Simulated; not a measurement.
# B3O: a trial structure relaxed, part 3 of 4

Aim: relax B3O from this start, Na3As type (P6_3/mmc, No. 194), and see where it ends.

DFT PBE, scalar-relativistic, plane waves, PAW. Earlier steps stand in the parts before.

## 4. Relaxing cell and atoms


input.yaml

```yaml
crystal:
  lattice:
    - [5.1217858195, 0.0, 0.0]
    - [-2.5608929097, 4.4355966324, 0.0]
    - [0.0, 0.0, 4.0019968466]
  atoms:
    - { symbol: B, position: [0.0, 0.0, 0.25] }
    - { symbol: B, position: [0.0, 0.0, 0.75] }
    - { symbol: B, position: [0.3333333333, 0.6666666667, 0.5670402259] }
    - { symbol: B, position: [0.6666666667, 0.3333333333, 0.0670402259] }
    - { symbol: B, position: [0.3333333333, 0.6666666667, 0.9329597741] }
    - { symbol: B, position: [0.6666666667, 0.3333333333, 0.4329597741] }
    - { symbol: O, position: [0.3333333333, 0.6666666667, 0.25] }
    - { symbol: O, position: [0.6666666667, 0.3333333333, 0.75] }
basis:
  ecutwfc: 420
kpoints:
  mp_grid: { grid: [12, 12, 10] }
hamiltonian:
  xc: pbe
scf:
  occupations: { method: gaussian, width: 0.1 }
output:
  forces: true
  stress: true
  eigenvalues: true
relax:
  adjacent_minimum: "off"
  f_tol: 0.01
  max_steps: 80
  cell: { stress_tol: 0.05 }
```

Run with:

```sh
> dft run input.yaml --threads 1 --pin off --max-ram 2560MiB --backend cpu --events-out ev --progress --plain --runs-dir out
```

Standard output:

```text
Warning: RAYON_NUM_THREADS=1 ignored (pool sized by the plan → 1); use --threads N
Engine: dft, aarch64-unknown-linux-gnu
Pseudopotentials: kind: paw
Pseudopotential: B, paw, valence charge 3, recommended cutoff 420 eV (normal), B.paw
Pseudopotential: O, paw, valence charge 6, recommended cutoff 420 eV (normal), O.paw
Functional definition: PBE
  parameter kappa = 0.804
  parameter beta = 0.06672455060314922
  exchange = pbe_x(kappa = kappa, mu = beta*pi^2/3)
  correlation = pbe_c(beta = beta)
Crystal: 8 atoms, lattice volume = 90.918 Å³
Basis set: ecut = 420 eV, 1783 PW (Γ), exchange–correlation on 72×72×54 points (8 copies of the dense FFT grid, shifted against one another)
Bands: 23, of which v1, the nominal top of the filled ones, is band 15 counted from 1 (14 counted from 0)
Symmetry: 24 space group operations
Space group: P63/mmc (ITA 194), of the structure as read, at distance tolerance 4.5e-5 Å
k-points: 114 of 1440
Non-local potential: B, projectors of the file, l = 0: 2, l = 1: 2, l = 2: 1
Non-local potential: O, projectors of the file, l = 0: 2, l = 1: 2, l = 2: 1
PAW form: soft (Blöchl's): semilocal exchange-correlation on the pseudo side does not see the compensation charge
PAW one-centre angular grid: B, 110 points (default); XC on 64 Gauss nodes
PAW one-centre angular grid: O, 110 points (default); XC on 64 Gauss nodes
Initial density: superposition of atomic densities (neutral atoms: chi_scale 0, normalization atom), corrected by the library's trained network
Initial wavefunctions: pseudopotential atomic-orbital guess
Functional: x = pbe(κ = 0.804, μ = 0.2195149727645171), c = pbe(β = 0.06672455060314922)
SCF iter   1: F=—  HF=-2060.893334 eV  |F-HF|=—  |Δ(HF+E_count)|=         —  Δρ=1.76e-2  dr2=7.47e-1  ethr=1.77e-3  ⟨swp⟩=6.1  Hψ=13410  notcnv=0  defer=25
preconditioner: auto → Kerker (q_TF=auto, 2.268 Å⁻¹)  [metal: Δε(μ)=0.015 eV  Ē_g=10.134 eV  σ=0.100 eV  W_gap=0.08  n_scr=20 (ndim 8)  ℏωp=19.9 eV  f_vac=0.000  D(μ)=1.64/eV (n_scr^D=8)]
SCF iter   2: F=—  HF=-2060.772763 eV  |F-HF|=—  |Δ(HF+E_count)|=   1.21e-1  Δρ=7.79e-3  dr2=1.25e-1  ethr=1.77e-3  ⟨swp⟩=2.0  Hψ=4002  notcnv=0  defer=262
SCF iter   3: F=—  HF=-2060.753462 eV  |F-HF|=—  |Δ(HF+E_count)|=   1.93e-2  Δρ=2.25e-3  dr2=5.68e-3  ethr=4.17e-4  ⟨swp⟩=2.0  Hψ=2744  notcnv=0  defer=314
SCF iter   4: F=—  HF=-2060.753356 eV  |F-HF|=—  |Δ(HF+E_count)|=   1.05e-4  Δρ=1.05e-3  dr2=6.40e-4  ethr=1.89e-5  ⟨swp⟩=2.2  Hψ=4737  notcnv=0  defer=312
SCF iter   5: F=—  HF=-2060.753262 eV  |F-HF|=—  |Δ(HF+E_count)|=   9.43e-5  Δρ=2.51e-4  dr2=4.83e-5  ethr=2.13e-6  ⟨swp⟩=2.0  Hψ=3678  notcnv=0  defer=312
SCF iter   6: F=—  HF=-2060.753341 eV  |F-HF|=—  |Δ(HF+E_count)|=   7.89e-5  Δρ=5.58e-5  dr2=2.60e-6  ethr=1.61e-7  ⟨swp⟩=2.6  Hψ=3891  notcnv=0  defer=312
SCF iter   7: F=-2060.753343 eV  HF=-2060.753343 eV  |F-HF|=4.04e-8  |Δ(HF+E_count)|=   1.44e-6  Δρ=8.11e-6  dr2=6.42e-8  ethr=3.33e-10  ⟨swp⟩=9.4  Hψ=15462  notcnv=0
SCF 1 converged in 7 iterations: F = -2060.753343 eV  dr2 = 6.42e-8
relax step   1: F+E_penalty+E_count = -2060.75334262 eV  Δ(F+E_penalty+E_count) = +0.000e0 eV  max|allowed force component| = 2.977e-2 eV/Å  Δτ_max = 0.0000 Å  P = +0.407 GPa  Ω = 90.918 Å³  (7 SCF iters, dr2 threshold 1.00e-7 eV, accepted)
Crystal: 8 atoms, lattice volume = 96.936 Å³
Basis set: ecut = 420 eV, 1891 PW (Γ), exchange–correlation on 72×72×54 points (8 copies of the dense FFT grid, shifted against one another)
Initial density: handed on by an earlier stage of this run
Initial wavefunctions: those handed on with the density
iter 1 solved again at ethr=1.14e-4 eV; its pass at ethr=3.10e-3 eV (dr2=3.43e-2 eV) is discarded
SCF iter   1: F=—  HF=-2060.761805 eV  |F-HF|=—  |Δ(HF+E_count)|=         —  Δρ=5.00e-3  dr2=3.41e-2  ethr=1.14e-4  ⟨swp⟩=1.2  Hψ=17469  notcnv=0
preconditioner: auto → Kerker (q_TF=auto, 2.244 Å⁻¹)  [metal: Δε(μ)=0.033 eV  Ē_g=9.856 eV  σ=0.100 eV  W_gap=0.18  n_scr=20 (ndim 8)  ℏωp=19.2 eV  f_vac=0.000  D(μ)=1.35/eV (n_scr^D=8)]
SCF iter   2: F=—  HF=-2060.756535 eV  |F-HF|=—  |Δ(HF+E_count)|=   5.27e-3  Δρ=2.57e-3  dr2=7.88e-3  ethr=1.14e-4  ⟨swp⟩=1.0  Hψ=2635  notcnv=0
SCF iter   3: F=—  HF=-2060.756017 eV  |F-HF|=—  |Δ(HF+E_count)|=   5.17e-4  Δρ=1.13e-3  dr2=1.33e-3  ethr=2.63e-5  ⟨swp⟩=3.0  Hψ=4445  notcnv=0
SCF iter   4: F=—  HF=-2060.756063 eV  |F-HF|=—  |Δ(HF+E_count)|=   4.58e-5  Δρ=4.51e-4  dr2=1.87e-4  ethr=4.43e-6  ⟨swp⟩=2.3  Hψ=4062  notcnv=0
SCF iter   5: F=—  HF=-2060.756182 eV  |F-HF|=—  |Δ(HF+E_count)|=   1.18e-4  Δρ=1.14e-4  dr2=1.01e-5  ethr=6.22e-7  ⟨swp⟩=2.7  Hψ=4517  notcnv=0
SCF iter   6: F=-2060.756192 eV  HF=-2060.756192 eV  |F-HF|=8.14e-8  |Δ(HF+E_count)|=   1.07e-5  Δρ=1.79e-5  dr2=2.23e-7  ethr=2.67e-9  ⟨swp⟩=5.5  Hψ=14316  notcnv=0
SCF 2 converged in 6 iterations: F = -2060.756192 eV  dr2 = 2.23e-7
relax step   2: F+E_penalty+E_count = -2060.75619234 eV  Δ(F+E_penalty+E_count) = -2.850e-3 eV  max|allowed force component| = 5.822e-2 eV/Å  Δτ_max = 0.0001 Å  P = -1.179 GPa  Ω = 96.936 Å³  energy of the carried Pulay correction = -1.423e-2 eV  (6 SCF iters, dr2 threshold 8.00e-7 eV, accepted)
Crystal: 8 atoms, lattice volume = 95.116 Å³
Basis set: ecut = 420 eV, 1843 PW (Γ), exchange–correlation on 72×72×54 points (8 copies of the dense FFT grid, shifted against one another)
iter 1 solved again at ethr=1.19e-5 eV; its pass at ethr=3.10e-3 eV (dr2=3.56e-3 eV) is discarded
SCF iter   1: F=—  HF=-2060.765804 eV  |F-HF|=—  |Δ(HF+E_count)|=         —  Δρ=1.68e-3  dr2=3.56e-3  ethr=1.19e-5  ⟨swp⟩=1.8  Hψ=15264  notcnv=0
preconditioner: auto → Kerker (q_TF=auto, 2.251 Å⁻¹)  [metal: Δε(μ)=0.006 eV  Ē_g=9.927 eV  σ=0.100 eV  W_gap=0.03  n_scr=20 (ndim 8)  ℏωp=19.4 eV  f_vac=0.000  D(μ)=1.49/eV (n_scr^D=8)]
SCF iter   2: F=—  HF=-2060.765075 eV  |F-HF|=—  |Δ(HF+E_count)|=   7.30e-4  Δρ=8.43e-4  dr2=8.63e-4  ethr=1.19e-5  ⟨swp⟩=2.0  Hψ=3962  notcnv=0
SCF iter   3: F=—  HF=-2060.764910 eV  |F-HF|=—  |Δ(HF+E_count)|=   1.64e-4  Δρ=3.32e-4  dr2=1.20e-4  ethr=2.88e-6  ⟨swp⟩=2.6  Hψ=4258  notcnv=0
SCF iter   4: F=—  HF=-2060.764979 eV  |F-HF|=—  |Δ(HF+E_count)|=   6.90e-5  Δρ=1.31e-4  dr2=1.49e-5  ethr=3.99e-7  ⟨swp⟩=2.2  Hψ=4101  notcnv=0
SCF iter   5: F=—  HF=-2060.764982 eV  |F-HF|=—  |Δ(HF+E_count)|=   2.63e-6  Δρ=3.69e-5  dr2=9.59e-7  ethr=4.95e-8  ⟨swp⟩=2.3  Hψ=4193  notcnv=0
SCF iter   6: F=-2060.764983 eV  HF=-2060.764983 eV  |F-HF|=7.53e-9  |Δ(HF+E_count)|=   9.45e-7  Δρ=4.49e-6  dr2=1.77e-8  ethr=2.67e-9  ⟨swp⟩=6.7  Hψ=11794  notcnv=0
SCF 3 converged in 6 iterations: F = -2060.764983 eV  dr2 = 1.77e-8
relax step   3: F+E_penalty+E_count = -2060.76498283 eV  Δ(F+E_penalty+E_count) = -8.790e-3 eV  max|allowed force component| = 2.892e-2 eV/Å  Δτ_max = 0.0000 Å  P = -0.369 GPa  Ω = 95.116 Å³  energy of the carried Pulay correction = -1.002e-2 eV  (6 SCF iters, dr2 threshold 8.00e-7 eV, accepted)
[... 8 lines left out ...]
relax step   4: F+E_penalty+E_count = -2060.76566993 eV  Δ(F+E_penalty+E_count) = -6.871e-4 eV  max|allowed force component| = 9.810e-3 eV/Å  Δτ_max = 0.0000 Å  P = -0.121 GPa  Ω = 94.930 Å³  energy of the carried Pulay correction = -9.586e-3 eV  (4 SCF iters, dr2 threshold 8.00e-7 eV, accepted)
[... 7 lines left out ...]
relax step   5: F+E_penalty+E_count = -2060.76563340 eV  Δ(F+E_penalty+E_count) = +3.653e-5 eV  max|allowed force component| = 6.977e-3 eV/Å  Δτ_max = 0.0000 Å  P = +0.006 GPa  Ω = 94.968 Å³  energy of the carried Pulay correction = -9.676e-3 eV  (3 SCF iters, dr2 threshold 4.08e-7 eV, accepted)
[... 9 lines left out ...]
relax step   6: F+E_penalty+E_count = -2060.78036953 eV  Δ(F+E_penalty+E_count) = -1.474e-2 eV  max|allowed force component| = 6.674e-3 eV/Å  Δτ_max = 0.0000 Å  P = +0.232 GPa  Ω = 94.968 Å³  stress off target by 3.38e-1 GPa  SCF on the basis re-selected at this cell (its energy is not comparable with the rows above)  (6 SCF iters)
[... 11 lines left out ...]
relax step   7: F+E_penalty+E_count = -2060.77907550 eV  Δ(F+E_penalty+E_count) = +1.294e-3 eV  max|allowed force component| = 2.409e-3 eV/Å  Δτ_max = 0.0001 Å  P = +0.056 GPa  Ω = 95.898 Å³  energy of the carried Pulay correction = -2.480e-3 eV  (5 SCF iters, dr2 threshold 2.85e-7 eV, accepted)
[... 9 lines left out ...]
relax step   8: F+E_penalty+E_count = -2060.77851960 eV  Δ(F+E_penalty+E_count) = +5.559e-4 eV  max|allowed force component| = 5.358e-2 eV/Å  Δτ_max = 0.0004 Å  P = +0.002 GPa  Ω = 96.102 Å³  energy of the carried Pulay correction = -3.043e-3 eV  (5 SCF iters, dr2 threshold 1.03e-8 eV, accepted)
[... 8 lines left out ...]
relax step   9: F+E_penalty+E_count = -2060.77851326 eV  Δ(F+E_penalty+E_count) = +6.337e-6 eV  max|allowed force component| = 1.275e-3 eV/Å  Δτ_max = 0.0004 Å  P = +0.001 GPa  Ω = 96.120 Å³  energy of the carried Pulay correction = -3.088e-3 eV  (4 SCF iters, dr2 threshold 1.79e-7 eV, accepted)
iter 1 solved again at ethr=3.27e-8 eV; its pass at ethr=3.10e-3 eV (dr2=9.82e-6 eV) is discarded
SCF iter   1: F=—  HF=-2060.781651 eV  |F-HF|=—  |Δ(HF+E_count)|=         —  Δρ=9.60e-5  dr2=9.50e-7  ethr=3.27e-8  ⟨swp⟩=3.5  Hψ=21068  notcnv=0
preconditioner: auto → Kerker (q_TF=auto, 2.247 Å⁻¹)  [metal: Δε(μ)=0.028 eV  Ē_g=9.923 eV  σ=0.100 eV  W_gap=0.15  n_scr=20 (ndim 8)  ℏωp=19.3 eV  f_vac=0.000  D(μ)=1.36/eV (n_scr^D=8)]
SCF iter   2: F=—  HF=-2060.781750 eV  |F-HF|=—  |Δ(HF+E_count)|=   9.85e-5  Δρ=4.77e-5  dr2=2.59e-7  ethr=3.17e-9  ⟨swp⟩=2.1  Hψ=4207  notcnv=0
SCF iter   3: F=—  HF=-2060.781758 eV  |F-HF|=—  |Δ(HF+E_count)|=   8.76e-6  Δρ=1.27e-5  dr2=2.25e-8  ethr=8.62e-10  ⟨swp⟩=2.6  Hψ=4357  notcnv=0
SCF iter   4: F=—  HF=-2060.781759 eV  |F-HF|=—  |Δ(HF+E_count)|=   4.51e-7  Δρ=1.14e-6  dr2=1.08e-9  ethr=7.51e-11  ⟨swp⟩=2.0  Hψ=4310  notcnv=0
SCF iter   5: F=-2060.781759 eV  HF=-2060.781759 eV  |F-HF|=1.18e-11  |Δ(HF+E_count)|=   1.53e-9  Δρ=2.17e-7  dr2=5.42e-11  ethr=1.00e-12  ⟨swp⟩=4.8  Hψ=13118  notcnv=0
SCF 10 converged in 5 iterations: F = -2060.781759 eV  dr2 = 5.42e-11
relax step  10: F+E_penalty+E_count = -2060.78175887 eV  Δ(F+E_penalty+E_count) = -3.246e-3 eV  max|allowed force component| = 1.215e-3 eV/Å  Δτ_max = 0.0000 Å  P = +0.023 GPa  Ω = 96.120 Å³  stress off target by 3.61e-2 GPa  SCF on the basis re-selected at this cell (its energy is not comparable with the rows above)  (5 SCF iters)
basis re-selected at this cell: Δ(F+E_penalty+E_count) = -3.246e-3 eV, ΔP = +0.021 GPa vs the last step (what re-selecting the basis moved, of the pressure what is left beyond the Pulay correction that the steps carried, after the strain that the cell walked since its last selection, with what the two solves' SCF thresholds leave and, on support functions, any second-order correction that the steps lacked; it is no measure of the basis error at this ecutwfc). This SCF's stress stands 3.61e-2 GPa from its target on what of the cell is left free (relax.cell.stress_tol is 5.00e-2 GPa) and its largest allowed force component is 1.22e-3 eV/Å (relax.f_tol is 1.00e-2 eV/Å): within both
SCF converged after 5 iterations
Free energy (F): -2060.781759 eV
Harris-Foulkes:  -2060.781759 eV  (|F-HF|=1.18e-11)
Internal energy: -2060.774953 eV  (E = F + TS)
E sigma→0 (E₀):  -2060.778356 eV
Entropy (-TS):   -0.006806 eV (-0.851 meV/atom)
Fermi energy:    4.347214 eV
--- Per-component energies (eV) ---
  E_band       = -136.779983
  E_kinetic    = 617.093589
  E_local      = -1369.928214  (includes V_loc(G=0)·N_el)
  E_nonlocal   = 174.842910
  E_hartree    = 463.969534
  E_xc         = -323.923692
  E_vxc        = -395.111227  (∫ρ·V_xc dr)
  E_paw        = -791.256853  (= ΣΔE_a)
  E_vpaw       = -91.621485  (= ΣTr[D̂ρ^β])
  E_aug_tail   = 0.005248  (compensation charges beyond the density's cutoff)
  E_ewald      = -831.577474
  E_smearing   = -0.006806  (= −TS)
  E_closure    = -0.000000  (closes the sum)
  Σ components = -2060.781759   (vs F -2060.781759, Δ=0.00e0)
--- Forces (eV/Å), atoms counted from 1 ---
  atom   1  B      0.00000000    -0.00000000    -0.00000000
  atom   2  B      0.00000000     0.00000000     0.00000000
  atom   3  B     -0.00000000    -0.00000000    -0.00121544
  atom   4  B      0.00000000     0.00000000    -0.00121544
  atom   5  B     -0.00000000    -0.00000000     0.00121544
  atom   6  B      0.00000000     0.00000000     0.00121544
  atom   7  O      0.00000000     0.00000000     0.00000000
  atom   8  O     -0.00000000    -0.00000000    -0.00000000
  max |Σ_I F_I| component: 1.39e-17 eV/Å
--- Stress (GPa, compression-positive) ---
        0.036108       0.000000      -0.000000
        0.000000       0.036108      -0.000000
       -0.000000      -0.000000      -0.004125
  P = ⅓ Tr σ = 0.0227 GPa (0.227 kbar)
--- Band table (eV; the first three rows and the last of 114) ---
  k-point 0: bands = ["-19.3999", "-19.2386", "-8.5571", "-8.2941", "-4.9615", "-3.7788", "-3.7788", "-3.2878", "-2.9550", "-2.9550", "-2.4622", "1.5838", "3.1172", "3.1172", "5.3739", "5.5671", "5.5671", "7.2317", "7.2317", "8.2118", "8.2118", "9.4650", "9.4650"]
  k-point 1: bands = ["-19.3943", "-19.2407", "-8.5702", "-8.3254", "-4.8839", "-3.7289", "-3.7289", "-3.2803", "-2.9311", "-2.9311", "-2.4198", "1.2433", "3.1065", "3.1065", "5.2444", "5.2444", "5.8381", "6.4978", "6.4978", "9.1226", "9.1226", "9.1664", "9.1664"]
  k-point 2: bands = ["-19.3784", "-19.2476", "-8.6034", "-8.4057", "-4.6671", "-3.5864", "-3.5864", "-3.2730", "-2.8730", "-2.8730", "-2.2957", "0.5223", "3.0345", "3.0345", "4.5328", "4.5328", "5.7872", "5.7872", "6.9289", "8.4805", "8.4805", "10.4623", "10.5061"]
  k-point 113: bands = ["-19.2984", "-19.2984", "-8.6423", "-8.6423", "-3.7758", "-3.7758", "-3.4125", "-3.4125", "-2.4025", "-2.4025", "-1.4934", "-1.4934", "2.2459", "2.2459", "3.8492", "3.8492", "5.8231", "5.8231", "6.9472", "6.9472", "10.3064", "10.3064", "11.5075"]
--- Relaxed structure (8 steps of the walk, 8 accepted, 2 SCFs on fresh bases) ---
  F+E_penalty+E_count = -2060.78175887 eV   max|allowed force component| = 1.215e-3 eV/Å   (the final SCF, on the basis selected at the relaxed cell)
  cell:  # Å, volume = 96.1204 Å³
    - [5.274804875131709, -2.972986767898152e-11, 3.637896417799867e-33]
    - [-2.6374024375401075, 4.568115021884929, 1.7530398367710237e-35]
    - [2.842533933566685e-33, 1.6569544537373645e-33, 3.9890733032336465]
  atoms:
    - { symbol: B, position: [1.9072682968341543e-33, 2.3229626813895193e-33, 0.25] }
    - { symbol: B, position: [-9.656419470454603e-34, -2.0190235360107176e-33, 0.7499999999999999] }
    - { symbol: B, position: [0.3333333333333332, 0.6666666666666665, 0.56704613874627] }
    - { symbol: B, position: [0.6666666666666666, 0.3333333333333332, 0.06704613874627004] }
    - { symbol: B, position: [0.3333333333333332, 0.6666666666666665, 0.93295386125373] }
    - { symbol: B, position: [0.6666666666666666, 0.3333333333333332, 0.4329538612537299] }
    - { symbol: O, position: [0.3333333333333332, 0.6666666666666665, 0.25] }
    - { symbol: O, position: [0.6666666666666666, 0.3333333333333332, 0.7499999999999999] }
```

Wall time 2.3 min (1 thread of Arm Neoverse V1, shared host); peak memory 0.48 GiB.

The steps of the relaxation:

```
step  energy from step 1 (eV/cell)  largest force component (eV/Å)  pressure (GPa)  volume (Å³)
   1                        0.0000                          0.0298            0.41        90.92
   2                       -0.0028                          0.0582           -1.18        96.94
   3                       -0.0116                          0.0289           -0.37        95.12
   4                       -0.0123                          0.0098           -0.12        94.93
   5                       -0.0123                          0.0070            0.01        94.97
   6                       -0.0270                          0.0067            0.23        94.97
   7                       -0.0257                          0.0024            0.06        95.90
   8                       -0.0252                          0.0536            0.00        96.10
   9                       -0.0252                          0.0013            0.00        96.12
  10                       -0.0284                          0.0012            0.02        96.12
```

Step 1 is the start. Steps 6, 10 each repeat the geometry before them on a plane-wave basis chosen anew, so the energy can jump there without any move.

|  | before | after | change |
| --- | --- | --- | --- |
| a (Å) | 5.122 | 5.275 | +3.0 % |
| b (Å) | 5.122 | 5.275 | +3.0 % |
| c (Å) | 4.002 | 3.989 | -0.3 % |
| volume (Å³/atom) | 11.36 | 12.02 | +5.7 % |
| shortest distance (Å) | 1.269 | 1.265 | -0.3 % |
| space group (0.01 Å) | P6_3/mmc | P6_3/mmc | same |

The run keeps the 24 symmetry operations of the start, so it could not have lowered the symmetry.

[end of part 3 of 4]
